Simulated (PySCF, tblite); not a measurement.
# C5H8BClO: geometry, infrared bands and NMR shifts

Wanted: the infrared bands and NMR shifts of C5H8BClO (`CCOBC#CCCl`), by calculation.

Computed with tblite 0.8.0 and PySCF 2.14.0, with density-fitted response routines of our own, on a single molecule in the gas phase. Atoms count from 0, in the outputs and in this text.

### Step 1. The molecule as given

16 atoms, charge 0, multiplicity 1; geometry from: force field or distance geometry start.

Bonds of the start (Å): C0–C1 1.51, C1–O2 1.39, O2–B3 1.47, B3–C4 1.55, C4–C5 1.21, C5–C6 1.47, C6–Cl7 1.77, C0–H8 1.13, C0–H9 1.12, C0–H10 1.11, C1–H11 1.12, C1–H12 1.12, B3–H13 1.20, C6–H14 1.12, C6–H15 1.12.

### Step 2. Relaxing the molecule with GFN2-xTB

Job settings and geometry (Å):

```
{"job": {"kind": "relax", "xc": "GFN2-xTB", "basis": "xTB"}, "charge": 0, "multiplicity": 1}
C     -2.809500    -0.631700     0.665600
C     -1.427700    -0.032700     0.605300
O     -1.400900     1.335500     0.832600
B     -0.026000     1.862900     0.758700
C      1.115100     0.951300     0.247200
C      1.993800     0.227800    -0.177000
C      3.055500    -0.660200    -0.665600
Cl     4.671500     0.048700    -0.482000
H     -2.792800    -1.577700     1.280100
H     -3.566100     0.084400     1.087200
H     -3.096000    -0.912000    -0.374300
H     -1.057900    -0.175500    -0.437200
H     -0.800400    -0.591000     1.350300
H      0.269900     2.529400     1.708100
H      2.932800    -0.831500    -1.768600
H      2.931100    -1.618700    -0.106800
```

Started as:

```bash
$ OMP_NUM_THREADS=1 python probes_run.py task.json out
```

The driver reads the jobs from task.json and runs them one after another.

What it wrote:

```text
step      E/eV     max force
  0    -668.54990    3.352
  1    -668.92660    1.972
  2    -669.10535    2.307
  3    -669.18313    2.571
  4    -669.27876    0.930
  5    -669.32919    0.577
  6    -669.37449    0.641
  7    -669.40507    0.712
  8    -669.45055    0.538
  9    -669.48063    0.430
 10    -669.51640    0.509
 11    -669.54760    0.522
 12    -669.57350    0.379
 13    -669.59049    0.322
 14    -669.60602    0.275
 15    -669.61744    0.242
 16    -669.62469    0.259
 17    -669.63008    0.204
 18    -669.63412    0.169
 19    -669.63714    0.119
 20    -669.63947    0.126
 21    -669.64154    0.124
 22    -669.64347    0.110
 23    -669.64489    0.096
 24    -669.64577    0.078
 25    -669.64654    0.090
 26    -669.64744    0.090
 27    -669.64837    0.102
 28    -669.64917    0.075
 29    -669.64987    0.061
 30    -669.65073    0.092
 31    -669.65191    0.126
 32    -669.65315    0.108
 33    -669.65405    0.061
 34    -669.65468    0.065
 35    -669.65539    0.076
 36    -669.65637    0.109
 37    -669.65759    0.111
 38    -669.65881    0.075
 39    -669.65984    0.081
 40    -669.66074    0.083
 41    -669.66171    0.099
 42    -669.66285    0.093
 43    -669.66416    0.097
 44    -669.66566    0.097
 45    -669.66741    0.116
 46    -669.66951    0.126
 47    -669.67215    0.127
 48    -669.67562    0.152
 49    -669.68022    0.162
 50    -669.68607    0.204
 51    -669.69243    0.215
 52    -669.69725    0.334
 53    -669.69559    0.460
 54    -669.70612    0.211
 55    -669.70952    0.190
 56    -669.71668    0.148
 57    -669.71902    0.151
 58    -669.72525    0.218
 59    -669.72902    0.170
 60    -669.73398    0.152
 61    -669.73786    0.182
 62    -669.73953    0.244
 63    -669.74236    0.117
 64    -669.74433    0.084
 65    -669.74710    0.084
 66    -669.74804    0.086
 67    -669.74972    0.092
 68    -669.75124    0.094
 69    -669.75273    0.082
 70    -669.75381    0.098
 71    -669.75462    0.065
 72    -669.75531    0.074
 73    -669.75600    0.061
 74    -669.75708    0.053
 75    -669.75779    0.060
 76    -669.75869    0.059
 77    -669.75946    0.069
 78    -669.76012    0.085
 79    -669.76068    0.082
 80    -669.76143    0.065
 81    -669.76233    0.061
 82    -669.76315    0.070
 83    -669.76377    0.064
 84    -669.76432    0.047
 85    -669.76490    0.052
 86    -669.76546    0.048
 87    -669.76589    0.053
 88    -669.76623    0.051
 89    -669.76661    0.052
 90    -669.76706    0.056
 91    -669.76751    0.042
 92    -669.76788    0.042
 93    -669.76818    0.042
 94    -669.76849    0.047
 95    -669.76888    0.053
 96    -669.76926    0.042
 97    -669.76947    0.028
 98    -669.76964    0.054
 99    -669.76977    0.043
100    -669.77019    0.054
101    -669.77053    0.064
102    -669.77133    0.076
103    -669.77200    0.072
104    -669.77256    0.041
105    -669.77283    0.034
106    -669.77299    0.039
107    -669.77308    0.041
108    -669.77315    0.026
109    -669.77320    0.020
110    -669.77325    0.017
111    -669.77328    0.013
112    -669.77331    0.011
113    -669.77333    0.012
114    -669.77335    0.012
115    -669.77336    0.008
```

Along the way: (not every step is listed)

| step | energy from step 0 (eV) | largest force (eV/Å) |
| --- | --- | --- |
| 0 | 0.0000 | 3.3517 |
| 1 | -0.3767 | 1.9725 |
| 2 | -0.5555 | 2.3071 |
| 3 | -0.6332 | 2.5710 |
| 4 | -0.7289 | 0.9302 |
| 5 | -0.7793 | 0.5768 |
| 6 | -0.8246 | 0.6408 |
| 7 | -0.8552 | 0.7116 |
| 8 | -0.9007 | 0.5383 |
| 18 | -1.0842 | 0.1687 |
| 28 | -1.0993 | 0.0749 |
| 38 | -1.1089 | 0.0753 |
| 48 | -1.1257 | 0.1515 |
| 58 | -1.1753 | 0.2178 |
| 68 | -1.2013 | 0.0941 |
| 78 | -1.2102 | 0.0850 |
| 88 | -1.2163 | 0.0508 |
| 98 | -1.2197 | 0.0544 |
| 108 | -1.2233 | 0.0259 |
| 110 | -1.2233 | 0.0167 |
| 111 | -1.2234 | 0.0132 |
| 112 | -1.2234 | 0.0110 |
| 113 | -1.2234 | 0.0119 |
| 114 | -1.2235 | 0.0119 |
| 115 | -1.2235 | 0.0085 |

Close pairs (by a distance rule), those that changed most:

| bond | before (Å) | after (Å) | change (Å) |
| --- | --- | --- | --- |
| O2–B3 | 1.474 | 1.327 | -0.147 |
| C0–H8 | 1.128 | 1.087 | -0.042 |
| C0–H9 | 1.124 | 1.087 | -0.037 |
| C6–Cl7 | 1.774 | 1.808 | +0.033 |
| C6–H14 | 1.123 | 1.091 | -0.032 |
| C5–C6 | 1.468 | 1.439 | -0.029 |
| C0–H10 | 1.114 | 1.087 | -0.027 |
| C1–H12 | 1.123 | 1.098 | -0.025 |

The end geometry stands in the next job.

### Step 3. Harmonic vibrations with GFN2-xTB

Job settings and geometry (Å):

```
{"job": {"kind": "ir", "xc": "GFN2-xTB", "basis": "xTB"}, "charge": 0, "multiplicity": 1}
C     -3.018481    -0.478292     0.703405
C     -1.506120    -0.307937     0.759968
O     -1.191084     1.054446     0.957286
B     -0.006670     1.602891     0.717781
C      1.192924     0.819717     0.185628
C      2.117602     0.157491    -0.219187
C      3.263257    -0.574074    -0.690050
Cl     4.779806     0.372286    -0.422205
H     -3.267701    -1.525816     0.557653
H     -3.467253    -0.131408     1.630522
H     -3.430870     0.102122    -0.118037
H     -1.041794    -0.671732    -0.165379
H     -1.092162    -0.887037     1.595327
H      0.084036     2.750084     0.944887
H      3.195712    -0.758363    -1.763583
H      3.381198    -1.515434    -0.150462
```

What it wrote:

```text
mode    cm-1     km/mol
  1     -32.2      0.23
  2      15.0      1.17
  3      50.3      0.13
  4     102.8      0.52
  5     132.5      0.44
  6     198.1      0.26
  7     230.5      1.03
  8     303.3      5.36
  9     351.8      2.17
 10     397.0      6.42
 11     429.3      2.66
 12     572.0      5.79
 13     681.6      3.71
 14     745.1     75.60
 15     757.1     14.53
 16     822.7      9.45
 17     869.2      3.05
 18     876.1      1.84
 19    1027.1     24.88
 20    1079.9     16.48
 21    1105.6      0.83
 22    1110.4     22.89
 23    1144.3      5.77
 24    1155.1     52.32
 25    1204.6     22.37
 26    1254.9      8.15
 27    1324.5    400.30
 28    1348.0    162.61
 29    1394.1      3.51
 30    1402.8      1.36
 31    1473.5      0.81
 32    1478.6      3.33
 33    1494.4      4.21
 34    2308.1     75.97
 35    2616.6    137.26
 36    2895.3     44.40
 37    2916.8     33.08
 38    2953.3      1.18
 39    2958.4      3.03
 40    3046.3     24.87
 41    3047.9     24.92
 42    3050.9     23.26
```

The strongest bands and the atoms that carry them (share of the mass-weighted mode):

| cm⁻¹ | km/mol | atoms |
| --- | --- | --- |
| 745 | 75.6 | H13 59 %, B3 33 % |
| 1155 | 52.3 | O2 19 %, C1 14 %, C4 12 %, B3 12 % |
| 1324 | 400.3 | B3 30 %, H11 21 %, O2 20 %, C1 14 % |
| 1348 | 162.6 | B3 25 %, H12 23 %, H11 19 %, O2 15 % |
| 2308 | 76.0 | C5 52 %, C4 47 % |
| 2617 | 137.3 | H13 92 % |
| 2895 | 44.4 | H12 46 %, H11 45 % |
| 2917 | 33.1 | H11 48 %, H12 47 % |

### Step 4. Nuclear shieldings: PBE0/pcSseg-1

Same as in step 3 but for these lines:

```diff
@@ -1,2 +1,2 @@
-{"job": {"kind": "ir", "xc": "GFN2-xTB", "basis": "xTB"}, "charge": 0, "multiplicity": 1}
+{"job": {"kind": "nmr", "xc": "PBE0", "basis": "pcSseg-1"}, "charge": 0, "multiplicity": 1}
 C     -3.018481    -0.478292     0.703405
```

Method: GIAO PBE0/pcSseg-1 NMR shielding, non-relativistic, gas phase.

What it wrote:

```text
coarse grid: 14192 points
cycle   1  E = -754.8924805367  dE =  9.499e-01  |g| = 6.538e-01  |ddm| = 3.739e+00
cycle   2  E = -754.7523671406  dE =  1.401e-01  |g| = 1.052e+00  |ddm| = 1.381e+00
cycle   3  E = -754.9765011037  dE = -2.241e-01  |g| = 1.839e-01  |ddm| = 8.460e-01
cycle   4  E = -754.9835952760  dE = -7.094e-03  |g| = 7.317e-02  |ddm| = 1.991e-01
cycle   5  E = -754.9846458572  dE = -1.051e-03  |g| = 3.314e-02  |ddm| = 6.821e-02
cycle   6  E = -754.9848930399  dE = -2.472e-04  |g| = 5.562e-03  |ddm| = 2.860e-02
cycle   7  E = -754.9848998427  dE = -6.803e-06  |g| = 1.220e-03  |ddm| = 4.832e-03
final grid: 133184 points
cycle   8  E = -755.0426440798  dE = -3.683e-05  |g| = 1.092e-02  |ddm| = 4.196e-02
cycle   9  E = -755.0426178987  dE =  2.618e-05  |g| = 1.635e-02  |ddm| = 1.717e-02
cycle  10  E = -755.0426664778  dE = -4.858e-05  |g| = 1.874e-03  |ddm| = 1.021e-02
cycle  11  E = -755.0426671893  dE = -7.115e-07  |g| = 4.950e-04  |ddm| = 1.743e-03
cycle  12  E = -755.0426672345  dE = -4.519e-08  |g| = 2.425e-04  |ddm| = 4.730e-04
cycle  13  E = -755.0426672482  dE = -1.367e-08  |g| = 5.381e-05  |ddm| = 2.046e-04
cycle  14  E = -755.0426672489  dE = -7.276e-10  |g| = 8.776e-06  |ddm| = 6.005e-05
converged SCF energy = -755.0426672489

GIAO shielding tensors (ppm)
atom      isotropic    diamagn.    paramagn.     s11        s22        s33       span
  0 C      167.861     245.925     -78.063    151.345    167.174    185.065     33.720
  1 C      119.587     249.426    -129.839     88.010    107.746    163.004     74.994
  2 O      122.979     392.547    -269.568    -71.375    111.246    329.066    400.441
  3 B       67.403     198.957    -131.554     48.059     50.365    103.784     55.724
  4 C       86.129     257.809    -171.681      4.420     10.360    243.605    239.186
  5 C       71.866     272.138    -200.273    -11.806     -4.422    231.825    243.631
  6 C      148.716     240.593     -91.876    127.261    143.382    175.506     48.245
  7 Cl     788.415    1143.032    -354.617    527.602    737.671   1099.973    572.371
  8 H       30.687      28.349       2.338     26.699     28.179     37.181     10.482
  9 H       29.984      27.583       2.401     26.286     27.934     35.732      9.446
 10 H       30.239      29.144       1.095     26.576     28.413     35.728      9.152
 11 H       27.349      35.090      -7.742     22.286     28.895     30.865      8.579
 12 H       27.510      32.629      -5.119     23.071     28.399     31.060      7.989
 13 H       26.927      29.973      -3.046     24.284     27.338     29.158      4.875
 14 H       27.331      26.518       0.813     21.191     27.194     33.609     12.418
 15 H       27.333      26.665       0.668     21.060     27.273     33.666     12.605
```

Run time: 26 s. Hardware: 1 thread of Arm Neoverse V2, shared host; peak memory 0.82 GiB.

The references, computed at this level on geometries of the same kind, shield at (ppm): ¹H TMS 31.72, ¹³C TMS 186.9, ¹⁷O H2O 336.1, ¹¹B BF3·OEt2 100.1, ³⁵Cl HCl 950. Their shielding less the atom's gives the shift. The references are single molecules in the gas phase, so shifts against H2O, NH3, PH3, H3PO4 or CFCl3 are not on the usual liquid scales and can be off by tens of ppm. Atoms listed in one row are averaged.

| atoms | environment | σ (ppm) | δ (ppm) | δ scaled to CDCl3 |
| --- | --- | --- | --- | --- |
| C5 | alkyne carbon | 71.9 | 115.1 | 110.4 |
| C4 | alkyne carbon | 86.1 | 100.8 | 96.5 |
| C1 | sp3 CH2 bonded to O | 119.6 | 67.3 | 63.8 |
| C6 | propargylic sp3 CH2 bonded to Cl | 148.7 | 38.2 | 35.4 |
| C0 | methyl carbon | 167.9 | 19.1 | 16.7 |
| H13 | hydrogen on a boron bonded to C, O | 26.93 | 4.79 | – |
| H14, H15 | hydrogen on a propargylic sp3 CH2 bonded to Cl | 27.33 | 4.38 | 4.24 |
| H11, H12 | hydrogen on an sp3 CH2 bonded to O | 27.43 | 4.29 | 4.15 |
| H8, H9, H10 | hydrogen on a methyl carbon | 30.30 | 1.41 | 1.44 |
| O2 | oxygen bonded to C, B | 123.0 | 213.1 | – |
| B3 | boron bonded to C, O, H | 67.4 | 32.7 | – |
| Cl7 | chlorine bonded to C | 788 | 161 | – |

The scaled column applies a straight-line fit of computed shieldings to shifts measured in CDCl3, with any fitted terms for Cl, Br or S neighbours (root-mean-square error 0.16 ppm for H, 1.9 ppm for C).

Charges from the same density, by scheme (e):

| atoms | Mulliken | IAO | Hirshfeld | ESP fit |
| --- | --- | --- | --- | --- |
| C0 | -0.27 | -0.42 | -0.12 | -0.44 |
| C1 | 0.00 | -0.04 | 0.02 | 0.56 |
| O2 | -0.46 | -0.35 | -0.14 | -0.59 |
| B3 | 0.37 | 0.23 | 0.18 | 0.77 |
| C4 | -0.24 | -0.17 | -0.12 | -0.57 |
| C5 | -0.01 | -0.01 | -0.03 | 0.31 |
| C6 | -0.21 | -0.25 | -0.01 | -0.49 |
| Cl7 | -0.14 | -0.10 | -0.07 | -0.09 |

Mayer bond orders: C0–C1 1.07, C1–O2 0.84, O2–B3 1.27, B3–C4 1.05, C4–C5 2.48, C5–C6 1.07, C6–Cl7 1.03.

### Step 5. What came out

| quantity | value |
| --- | --- |
| strongest single infrared mode (GFN2-xTB) | 1324 cm⁻¹, 400 km/mol |
| zero-point energy (GFN2-xTB) | 74.8 kcal/mol |
| ¹³C shifts against TMS (PBE0/pcSseg-1) | 115.1, 100.8, 67.3, 38.2, 19.1 ppm |
| ¹H shifts against TMS (PBE0/pcSseg-1, means over atoms taken as alike) | 4.79, 4.38, 4.29, 1.41 ppm |
| ¹⁷O shifts against H2O (PBE0/pcSseg-1) | 213.1 ppm |
| ¹¹B shifts against BF3·OEt2 (PBE0/pcSseg-1) | 32.7 ppm |
| ³⁵Cl shifts against HCl (PBE0/pcSseg-1) | 161 ppm |

The optimisation took 115 steps and gained 1.223 eV; among the close pairs (by a distance rule), O2–B3 changed most, from 1.474 to 1.327 Å. The lowest mode is imaginary (32i cm⁻¹), so the xTB geometry is not a minimum. The strongest single mode, at 1324 cm⁻¹, is spread over several atoms, B3, H11, O2, C1 among them. Unscaled tight-binding wavenumbers are off by several per cent, some by more. Its intensities can rank the bands wrongly. At PBE0/pcSseg-1: The widest tensor belongs to Cl7: span 572 ppm, with a paramagnetic part of -355 ppm.
